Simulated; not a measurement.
# BaNd3Si: from a guess to a relaxed structure, part 2 of 2

The task: take a trial cell of BaNd3Si to zero force and stress.

DFT PBE, scalar-relativistic, plane waves, PAW; 4f electrons in the core of a trivalent norm-conserving potential. The steps go on from the part before.

### Step 4. Final relaxation

The end of the coarse run is made exact in the group found at a tolerance of 0.06 Å and reduced to its primitive cell.

Contents of input.yaml:

```yaml
crystal:
  lattice:
    - [5.7097462969, 0.0, 0.0]
    - [0.0, 5.7097462969, 0.0]
    - [0.0, 0.0, 5.7097462969]
  atoms:
    - { symbol: Ba, position: [0.0, 0.0, 0.0] }
    - { symbol: Nd, position: [0.5, 0.0, 0.0] }
    - { symbol: Nd, position: [0.0, 0.5, 0.0] }
    - { symbol: Nd, position: [0.0, 0.0, 0.5] }
    - { symbol: Si, position: [0.5, 0.5, 0.5] }
basis:
  ecutwfc: 660
kpoints:
  mp_grid: { grid: [8, 8, 8] }
hamiltonian:
  xc: pbe
  pseudopotentials:
    kind: paw
    paw: { Nd: "pseudopotentials/pbe/nc/lanthanide_3plus/Nd.nc.paw" }
scf:
  occupations: { method: gaussian, width: 0.1 }
output:
  forces: true
  stress: true
  eigenvalues: true
  write_density: true
  write_potential: true
  elf: true
  volumetric_format: npy
relax:
  adjacent_minimum: "off"
  f_tol: 0.01
  max_steps: 80
  cell: { stress_tol: 0.05 }
```

Run with:

```sh
dft run input.yaml --threads 1 --pin off --max-ram 2560MiB --backend cpu --events-out ev --progress --plain --runs-dir out
```

The program printed:

```text
Warning: RAYON_NUM_THREADS=1 ignored (pool sized by the plan → 1); use --threads N
Nd: read from a norm-conserving record beside PAW files; such a site has no one-centre terms, and under a hybrid no exact exchange with its core (scaled_semilocal), whatever hamiltonian.pseudopotentials.frozen_core_exchange says
Engine: dft, x86_64-unknown-linux-gnu
Pseudopotentials: kind: paw
Pseudopotential: Ba, paw, valence charge 10, recommended cutoff 420 eV (normal), Ba.paw
Pseudopotential: Nd, nc, valence charge 11, recommended cutoff 653.07327 eV (normal), <dir>
Pseudopotential: Si, paw, valence charge 4, recommended cutoff 420 eV (normal), Si.paw
Functional definition: PBE
  parameter kappa = 0.804
  parameter beta = 0.06672455060314922
  exchange = pbe_x(kappa = kappa, mu = beta*pi^2/3)
  correlation = pbe_c(beta = beta)
Crystal: 5 atoms, lattice volume = 186.145 Å³
Basis set: ecut = 660 eV, 7123 PW (Γ), exchange–correlation on 96×96×96 points (8 copies of the dense FFT grid, shifted against one another)
Bands: 29, of which v1, the nominal top of the filled ones, is band 24 counted from 1 (23 counted from 0)
Symmetry: 48 space group operations
Space group: Pm-3m (ITA 221), of the structure as read, at distance tolerance 5.7e-5 Å
k-points: 35 of 512
Non-local potential: Ba, projectors of the file, l = 0: 3, l = 1: 2, l = 2: 2, l = 3: 2
Non-local potential: Nd, projectors of the file, l = 0: 2, l = 1: 2, l = 2: 2, l = 3: 1
Non-local potential: Si, projectors of the file, l = 0: 2, l = 1: 2, l = 2: 2
PAW form: soft (Blöchl's): semilocal exchange-correlation on the pseudo side does not see the compensation charge
PAW one-centre angular grid: Ba, 194 points (default); XC on 64 Gauss nodes
PAW one-centre angular grid: Si, 110 points (default); XC on 64 Gauss nodes
Initial density: superposition of atomic densities (chi_scale 0.1, normalization cell, long waves kept (reshape's long-wave potential 0.01 eV rms))
Initial wavefunctions: pseudopotential atomic-orbital guess
Functional: x = pbe(κ = 0.804, μ = 0.2195149727645171), c = pbe(β = 0.06672455060314922)
SCF iter   1: F=—  HF=-9706.807215 eV  |F-HF|=—  |Δ(HF+E_count)|=         —  Δρ=6.50e-2  dr2=4.47e1  ethr=3.10e-3  ⟨swp⟩=9.1  Hψ=5761  notcnv=0
preconditioner: auto → Kerker (q_TF=auto, 2.169 Å⁻¹)  [metal: Δε(μ)=0.015 eV  Ē_g=2.616 eV  σ=0.100 eV  W_gap=0.09  n_scr=26 (ndim 8)  ℏωp=10.5 eV  f_vac=0.000  D(μ)=5.66/eV (n_scr^D=32)]
SCF iter   2: F=—  HF=-9700.615861 eV  |F-HF|=—  |Δ(HF+E_count)|=    6.19e0  Δρ=2.65e-2  dr2=6.68e0  ethr=3.10e-3  ⟨swp⟩=5.1  Hψ=2878  notcnv=0  defer=5
SCF iter   3: F=—  HF=-9699.421744 eV  |F-HF|=—  |Δ(HF+E_count)|=    1.19e0  Δρ=8.08e-3  dr2=3.39e-1  ethr=3.10e-3  ⟨swp⟩=4.6  Hψ=2306  notcnv=0  defer=7
SCF iter   4: F=—  HF=-9699.345523 eV  |F-HF|=—  |Δ(HF+E_count)|=   7.62e-2  Δρ=2.91e-3  dr2=3.73e-2  ethr=7.22e-4  ⟨swp⟩=3.1  Hψ=1843  notcnv=0  defer=13
SCF iter   5: F=—  HF=-9699.341881 eV  |F-HF|=—  |Δ(HF+E_count)|=   3.64e-3  Δρ=1.02e-3  dr2=3.07e-3  ethr=7.93e-5  ⟨swp⟩=2.0  Hψ=1288  notcnv=0  defer=12
SCF iter   6: F=—  HF=-9699.342139 eV  |F-HF|=—  |Δ(HF+E_count)|=   2.59e-4  Δρ=2.43e-4  dr2=1.77e-4  ethr=6.54e-6  ⟨swp⟩=2.2  Hψ=1501  notcnv=0  defer=12
SCF iter   7: F=—  HF=-9699.342182 eV  |F-HF|=—  |Δ(HF+E_count)|=   4.28e-5  Δρ=5.86e-5  dr2=9.39e-6  ethr=3.76e-7  ⟨swp⟩=2.1  Hψ=1590  notcnv=0  defer=12
SCF iter   8: F=—  HF=-9699.342352 eV  |F-HF|=—  |Δ(HF+E_count)|=   1.70e-4  Δρ=1.40e-5  dr2=5.36e-7  ethr=2.00e-8  ⟨swp⟩=2.3  Hψ=1598  notcnv=0  defer=12
SCF iter   9: F=-9699.342352 eV  HF=-9699.342352 eV  |F-HF|=2.01e-9  |Δ(HF+E_count)|=   2.33e-7  Δρ=2.23e-6  dr2=1.07e-8  ethr=2.13e-10  ⟨swp⟩=18.5  Hψ=10344  notcnv=0
SCF 1 converged in 9 iterations: F = -9699.342352 eV  dr2 = 1.07e-8
relax step   1: F+E_penalty+E_count = -9699.34235238 eV  Δ(F+E_penalty+E_count) = +0.000e0 eV  max|allowed force component| = 5.391e-29 eV/Å  Δτ_max = 0.0000 Å  P = -0.451 GPa  Ω = 186.145 Å³  (9 SCF iters, dr2 threshold 1.00e-7 eV, accepted)
Crystal: 5 atoms, lattice volume = 183.973 Å³
Basis set: ecut = 660 eV, 7075 PW (Γ), exchange–correlation on 96×96×96 points (8 copies of the dense FFT grid, shifted against one another)
Initial density: handed on by an earlier stage of this run
Initial wavefunctions: those handed on with the density
iter 1 solved again at ethr=1.70e-5 eV; its pass at ethr=3.10e-3 eV (dr2=7.99e-3 eV) is discarded
SCF iter   1: F=—  HF=-9699.347452 eV  |F-HF|=—  |Δ(HF+E_count)|=         —  Δρ=9.39e-4  dr2=8.62e-3  ethr=1.70e-5  ⟨swp⟩=2.0  Hψ=5872  notcnv=0
preconditioner: auto → Kerker (q_TF=auto, 2.173 Å⁻¹)  [metal: Δε(μ)=0.009 eV  Ē_g=2.706 eV  σ=0.100 eV  W_gap=0.05  n_scr=26 (ndim 8)  ℏωp=10.6 eV  f_vac=0.000  D(μ)=5.96/eV (n_scr^D=32)]
SCF iter   2: F=—  HF=-9699.346331 eV  |F-HF|=—  |Δ(HF+E_count)|=   1.12e-3  Δρ=4.12e-4  dr2=1.51e-3  ethr=1.70e-5  ⟨swp⟩=1.8  Hψ=1084  notcnv=0
SCF iter   3: F=—  HF=-9699.346146 eV  |F-HF|=—  |Δ(HF+E_count)|=   1.86e-4  Δρ=1.36e-4  dr2=5.85e-5  ethr=3.21e-6  ⟨swp⟩=2.0  Hψ=1221  notcnv=0
SCF iter   4: F=—  HF=-9699.346305 eV  |F-HF|=—  |Δ(HF+E_count)|=   1.59e-4  Δρ=4.06e-5  dr2=1.45e-5  ethr=1.24e-7  ⟨swp⟩=2.1  Hψ=1749  notcnv=0
SCF iter   5: F=—  HF=-9699.346304 eV  |F-HF|=—  |Δ(HF+E_count)|=   1.67e-6  Δρ=1.55e-5  dr2=1.21e-6  ethr=3.09e-8  ⟨swp⟩=2.0  Hψ=1228  notcnv=0
SCF iter   6: F=-9699.346303 eV  HF=-9699.346303 eV  |F-HF|=1.72e-8  |Δ(HF+E_count)|=   7.53e-8  Δρ=3.55e-6  dr2=5.69e-8  ethr=1.06e-9  ⟨swp⟩=14.1  Hψ=8945  notcnv=0
SCF 2 converged in 6 iterations: F = -9699.346303 eV  dr2 = 5.69e-8
relax step   2: F+E_penalty+E_count = -9699.34630346 eV  Δ(F+E_penalty+E_count) = -3.951e-3 eV  max|allowed force component| = 3.492e-30 eV/Å  Δτ_max = 0.0000 Å  P = -0.122 GPa  Ω = 183.973 Å³  energy of the carried Pulay correction = +3.112e-5 eV  (6 SCF iters, dr2 threshold 5.00e-7 eV, accepted)
Crystal: 5 atoms, lattice volume = 183.178 Å³
iter 1 solved again at ethr=2.63e-6 eV; its pass at ethr=3.10e-3 eV (dr2=1.24e-3 eV) is discarded
SCF iter   1: F=—  HF=-9699.346623 eV  |F-HF|=—  |Δ(HF+E_count)|=         —  Δρ=3.39e-4  dr2=1.13e-3  ethr=2.63e-6  ⟨swp⟩=2.0  Hψ=5865  notcnv=0
preconditioner: auto → Kerker (q_TF=auto, 2.175 Å⁻¹)  [metal: Δε(μ)=0.019 eV  Ē_g=2.721 eV  σ=0.100 eV  W_gap=0.11  n_scr=26 (ndim 8)  ℏωp=10.6 eV  f_vac=0.000  D(μ)=5.71/eV (n_scr^D=32)]
SCF iter   2: F=—  HF=-9699.346476 eV  |F-HF|=—  |Δ(HF+E_count)|=   1.47e-4  Δρ=1.58e-4  dr2=2.29e-4  ethr=2.40e-6  ⟨swp⟩=1.8  Hψ=1071  notcnv=0
SCF iter   3: F=—  HF=-9699.346444 eV  |F-HF|=—  |Δ(HF+E_count)|=   3.15e-5  Δρ=5.31e-5  dr2=9.26e-6  ethr=4.87e-7  ⟨swp⟩=2.1  Hψ=1246  notcnv=0
SCF iter   4: F=—  HF=-9699.346607 eV  |F-HF|=—  |Δ(HF+E_count)|=   1.63e-4  Δρ=2.21e-5  dr2=4.98e-6  ethr=1.97e-8  ⟨swp⟩=2.1  Hψ=1743  notcnv=0
SCF iter   5: F=—  HF=-9699.346607 eV  |F-HF|=—  |Δ(HF+E_count)|=   6.97e-7  Δρ=5.25e-6  dr2=1.86e-7  ethr=1.06e-8  ⟨swp⟩=2.0  Hψ=1184  notcnv=0
SCF iter   6: F=-9699.346607 eV  HF=-9699.346607 eV  |F-HF|=7.82e-10  |Δ(HF+E_count)|=   2.23e-9  Δρ=1.30e-6  dr2=4.95e-9  ethr=7.96e-11  ⟨swp⟩=12.9  Hψ=8395  notcnv=0
SCF 3 converged in 6 iterations: F = -9699.346607 eV  dr2 = 4.95e-9
relax step   3: F+E_penalty+E_count = -9699.34660661 eV  Δ(F+E_penalty+E_count) = -3.032e-4 eV  max|allowed force component| = 1.759e-30 eV/Å  Δτ_max = 0.0000 Å  P = +0.006 GPa  Ω = 183.178 Å³  energy of the carried Pulay correction = +4.260e-5 eV  (6 SCF iters, dr2 threshold 3.74e-8 eV, accepted)
Initial wavefunctions: pseudopotential atomic-orbital guess (no wavefunctions were taken with the density)
iter 1 solved again at ethr=4.55e-7 eV; its pass at ethr=3.10e-3 eV (dr2=2.14e-4 eV) is discarded
SCF iter   1: F=—  HF=-9699.346395 eV  |F-HF|=—  |Δ(HF+E_count)|=         —  Δρ=4.53e-6  dr2=1.85e-8  ethr=4.55e-7  ⟨swp⟩=4.3  Hψ=8784  notcnv=0
eigensolver tolerance schedule: the retry pair's looser diagonalisation over-reported the residual by 11588.93 of it (diagonalisation noise at an unbounded share of the residual, at the tolerance the schedule requests for it); recorded, not acted on — ethr = c·dr2/N_el stays at c = 1.0e-1
preconditioner: auto → Kerker (q_TF=auto, 2.175 Å⁻¹)  [metal: Δε(μ)=0.025 eV  Ē_g=2.724 eV  σ=0.100 eV  W_gap=0.14  n_scr=26 (ndim 8)  ℏωp=10.6 eV  f_vac=0.000  D(μ)=5.62/eV (n_scr^D=32)]
SCF iter   2: F=—  HF=-9699.346559 eV  |F-HF|=—  |Δ(HF+E_count)|=   1.64e-4  Δρ=2.39e-6  dr2=5.11e-9  ethr=3.93e-11  ⟨swp⟩=4.4  Hψ=2898  notcnv=0
SCF iter   3: F=—  HF=-9699.346559 eV  |F-HF|=—  |Δ(HF+E_count)|=   4.03e-9  Δρ=1.25e-6  dr2=1.95e-9  ethr=1.09e-11  ⟨swp⟩=1.1  Hψ=1017  notcnv=0
SCF iter   4: F=—  HF=-9699.346559 eV  |F-HF|=—  |Δ(HF+E_count)|=   1.54e-9  Δρ=3.53e-7  dr2=1.81e-10  ethr=4.14e-12  ⟨swp⟩=2.9  Hψ=1788  notcnv=0
SCF iter   5: F=-9699.346559 eV  HF=-9699.346559 eV  |F-HF|=7.28e-12  |Δ(HF+E_count)|=  8.37e-11  Δρ=7.84e-8  dr2=1.63e-11  ethr=1.00e-12  ⟨swp⟩=9.2  Hψ=5849  notcnv=0
SCF 4 converged in 5 iterations: F = -9699.346559 eV  dr2 = 1.63e-11
relax step   4: F+E_penalty+E_count = -9699.34655943 eV  Δ(F+E_penalty+E_count) = +4.718e-5 eV  max|allowed force component| = 3.417e-30 eV/Å  Δτ_max = 0.0000 Å  P = +0.006 GPa  Ω = 183.178 Å³  stress off target by 6.03e-3 GPa  SCF on the basis re-selected at this cell (its energy is not comparable with the rows above)  (5 SCF iters)
basis re-selected at this cell: Δ(F+E_penalty+E_count) = +4.718e-5 eV, ΔP = +0.001 GPa vs the last step (what re-selecting the basis moved, of the pressure what is left beyond the Pulay correction that the steps carried, after the strain that the cell walked since its last selection, with what the two solves' SCF thresholds leave and, on support functions, any second-order correction that the steps lacked; it is no measure of the basis error at this ecutwfc). This SCF's stress stands 6.03e-3 GPa from its target on what of the cell is left free (relax.cell.stress_tol is 5.00e-2 GPa) and its largest allowed force component is 3.42e-30 eV/Å (relax.f_tol is 1.00e-2 eV/Å): within both
SCF converged after 5 iterations
Free energy (F): -9699.346559 eV
Harris-Foulkes:  -9699.346559 eV  (|F-HF|=7.28e-12)
Internal energy: -9699.318483 eV  (E = F + TS)
E sigma→0 (E₀):  -9699.332521 eV
Entropy (-TS):   -0.028077 eV (-5.615 meV/atom)
Fermi energy:    8.516361 eV
--- Per-component energies (eV) ---
  E_band       = -350.448952
  E_kinetic    = 937.497117
  E_local      = -2305.411171  (includes V_loc(G=0)·N_el)
  E_nonlocal   = 241.084519
  E_hartree    = 768.467893
  E_xc         = -986.221467
  E_vxc        = -722.159624  (∫ρ·V_xc dr)
  E_paw        = -5739.088327  (= ΣΔE_a)
  E_vpaw       = -38.395688  (= ΣTr[D̂ρ^β])
  E_aug_tail   = 0.000001  (compensation charges beyond the density's cutoff)
  E_ewald      = -2615.647048
  E_smearing   = -0.028077  (= −TS)
  E_closure    = 0.000000  (closes the sum)
  Σ components = -9699.346559   (vs F -9699.346559, Δ=0.00e0)
--- Forces (eV/Å), atoms counted from 1 ---
  atom   1  Ba     0.00000000    -0.00000000     0.00000000
  atom   2  Nd    -0.00000000    -0.00000000     0.00000000
  atom   3  Nd    -0.00000000     0.00000000     0.00000000
  atom   4  Nd     0.00000000    -0.00000000    -0.00000000
  atom   5  Si     0.00000000     0.00000000     0.00000000
  max |Σ_I F_I| component: 3.95e-30 eV/Å
--- Stress (GPa, compression-positive) ---
        0.006032      -0.000000       0.000000
       -0.000000       0.006032       0.000000
        0.000000       0.000000       0.006032
  P = ⅓ Tr σ = 0.0060 GPa (0.060 kbar)
--- Band table (eV; the first three rows and the last of 35) ---
  k-point 0: bands = ["-30.0997", "-30.0312", "-30.0312", "-19.4439", "-12.0328", "-12.0328", "-12.0328", "-11.0437", "-11.0437", "-11.0437", "-11.0433", "-11.0433", "-11.0433", "-3.9424", "-3.9424", "-3.9424", "1.9880", "6.2249", "6.2249", "6.2249", "7.5732", "7.5732", "7.5864", "8.2774", "8.2774", "8.4095", "8.4095", "8.4095", "9.9980"]
  k-point 1: bands = ["-30.0972", "-30.0331", "-30.0312", "-19.4604", "-12.0288", "-12.0288", "-11.9414", "-11.0478", "-11.0478", "-11.0470", "-11.0443", "-11.0434", "-11.0434", "-4.1437", "-3.9504", "-3.9504", "2.0211", "6.2424", "6.3223", "6.3223", "7.2151", "7.6233", "7.8187", "8.1818", "8.3295", "8.3804", "8.3804", "9.0661", "10.0441"]
  k-point 2: bands = ["-30.0905", "-30.0386", "-30.0312", "-19.4996", "-12.0188", "-12.0188", "-11.7057", "-11.0598", "-11.0584", "-11.0584", "-11.0458", "-11.0433", "-11.0433", "-4.6202", "-3.9696", "-3.9696", "2.1040", "6.2863", "6.5696", "6.5696", "6.6499", "7.7305", "8.2497", "8.3753", "8.3753", "8.4933", "8.5093", "9.9338", "10.1709"]
  k-point 34: bands = ["-30.0502", "-30.0502", "-30.0502", "-19.7650", "-11.4272", "-11.4272", "-11.2120", "-11.2120", "-11.2120", "-11.0006", "-10.9381", "-10.9381", "-10.9381", "-5.4179", "-5.4179", "-5.4179", "2.2604", "7.5417", "7.5417", "7.5417", "7.9635", "7.9635", "7.9635", "9.0229", "9.0229", "9.0229", "9.3669", "10.8963", "10.8963"]
--- Relaxed structure (3 steps of the walk, 3 accepted, 1 SCFs on fresh bases) ---
  F+E_penalty+E_count = -9699.34655943 eV   max|allowed force component| = 3.417e-30 eV/Å   (the final SCF, on the basis selected at the relaxed cell)
  cell:  # Å, volume = 183.1775 Å³
    - [5.679246645983147, 9.62964972193618e-35, 1.6049416203226962e-34]
    - [9.62964972193618e-35, 5.679246645983147, -3.209883240645393e-35]
    - [1.925929944387236e-34, -3.209883240645393e-35, 5.679246645983147]
  atoms:
    - { symbol: Ba, position: [5.76230562717659e-35, -4.1319947668341795e-35, -1.8270725159411696e-36] }
    - { symbol: Nd, position: [0.5, 2.4033030786678818e-35, 3.794689071588805e-36] }
    - { symbol: Nd, position: [-5.76230562721077e-35, 0.5, 6.60556986533334e-36] }
    - { symbol: Nd, position: [-5.059585428773614e-35, 1.5459844365998234e-36, 0.5] }
    - { symbol: Si, position: [0.5, 0.5, 0.5] }
```

It took 74 s on 1 thread of Intel Xeon Platinum 8375C at 2.90GHz (Ice Lake), shared host; peak memory 0.68 GiB.

Relaxation path:

```csv
step,E - E(step 1) (eV/cell),largest force component (eV/Å),pressure (GPa),volume (Å³)
1,0.0000,0.0000,-0.45,186.14
2,-0.0040,0.0000,-0.12,183.97
3,-0.0043,0.0000,0.01,183.18
4,-0.0042,0.0000,0.01,183.18
```

Step 1 is the start. Step 4 repeats the geometry before it on a plane-wave basis chosen anew for that cell, so its energy need not be comparable with the rows above.

|  | before | after | change |
| --- | --- | --- | --- |
| a (Å) | 5.710 | 5.679 | -0.5 % |
| b (Å) | 5.710 | 5.679 | -0.5 % |
| c (Å) | 5.710 | 5.679 | -0.5 % |
| volume (Å³/atom) | 37.23 | 36.64 | -1.6 % |
| shortest distance (Å) | 2.855 | 2.840 | -0.5 % |
| space group (0.01 Å) | Pm-3m | Pm-3m | same |

Forces and stress were held to the start's 48 operations: a distortion of lower symmetry was not tested.

Density in a lattice plane of the grid's cell (edges 5.68 and 5.68 Å, at 0.000 of the third edge), which holds Ba and Nd.

Ten even steps from '0' (0.03 e/Å³) to '9' (2.07 e/Å³):
```
235642114896469841124653
666421112589998521112466
554210001245654210001245
222100000011111000000122
111000000000000000000011
221100000000000000000112
654210000000000000001245
998520000000000000002589
369831000000000000013896
138841000000000000014883
369831000000000000013896
998520000000000000002589
654210000000000000001245
221100000000000000000112
111000000000000000000011
222100000011111000000122
554210001245654210001245
666421112589998521112466
235642114896469841124653
125642124983138942124652
```
Columns run along the first of these edges and rows up along the second, over one cell in 24 and 20 even steps from the bottom left corner. Atoms in the plane (fractional): Ba at (0.00, 1.00), Nd at (0.50, 0.00), Nd at (1.00, 0.50).

ELF in the same plane.

Values, 12 rows by 12 columns:
```
0.37 0.72 0.70 0.18 0.55 0.84 0.60 0.84 0.55 0.18 0.70 0.72
0.78 0.70 0.42 0.20 0.26 0.64 0.77 0.64 0.26 0.20 0.42 0.70
0.19 0.18 0.20 0.26 0.18 0.11 0.11 0.11 0.18 0.26 0.20 0.18
0.65 0.55 0.26 0.18 0.22 0.12 0.08 0.12 0.22 0.18 0.26 0.55
0.58 0.84 0.64 0.11 0.12 0.19 0.18 0.19 0.12 0.11 0.64 0.84
0.03 0.60 0.77 0.11 0.08 0.18 0.20 0.18 0.08 0.11 0.77 0.60
0.58 0.84 0.64 0.11 0.12 0.19 0.18 0.19 0.12 0.11 0.64 0.84
0.65 0.55 0.26 0.18 0.22 0.12 0.08 0.12 0.22 0.18 0.26 0.55
0.19 0.18 0.20 0.26 0.18 0.11 0.11 0.11 0.18 0.26 0.20 0.18
0.78 0.70 0.42 0.20 0.26 0.64 0.77 0.64 0.26 0.20 0.42 0.70
0.37 0.72 0.70 0.18 0.55 0.84 0.60 0.84 0.55 0.18 0.70 0.72
0.03 0.37 0.78 0.19 0.65 0.58 0.03 0.58 0.65 0.19 0.78 0.37
```
Columns run along the first of these edges and rows up along the second, over one cell in 12 and 12 even steps from the bottom left corner. Atoms in the plane (fractional): Ba at (0.00, 1.00), Nd at (0.50, 0.00), Nd at (1.00, 0.50).

Both are smooth fields of the valence electrons: close to the nuclei they are not physical.

Maxima of ELF outside the ion cores: 0.83 in the shell around Si, 1.0 Å from Si.

### Step 5. Results

The summary covers parts 1 to 2. Changes of volume or cell count from the first structure of part 1.

| quantity | value |
| --- | --- |
| symmetry at the end (tolerance 0.05 Å) | space group Pm-3m (No. 221) |
| conventional cell | a = 5.679 Å, b = 5.679 Å, c = 5.679 Å, α = 90.00°, β = 90.00°, γ = 90.00° |
| volume | 36.64 Å³/atom |
| energy over the elements | +1.20 eV/atom |
| gap on the mesh | none (metal) |

What this shows: The space group Pm-3m (No. 221) is kept, and the volume per atom grows by 27.4 % from the first guess. With a positive formation energy it can't be a ground state. No finished test with a distortion of lower symmetry is shown, so the end may be a saddle point. The runs treat Nd without spin-orbit coupling. The lanthanide's 4f electrons sit in the core of its potential, so it is trivalent by construction and shows no f bands or moments.
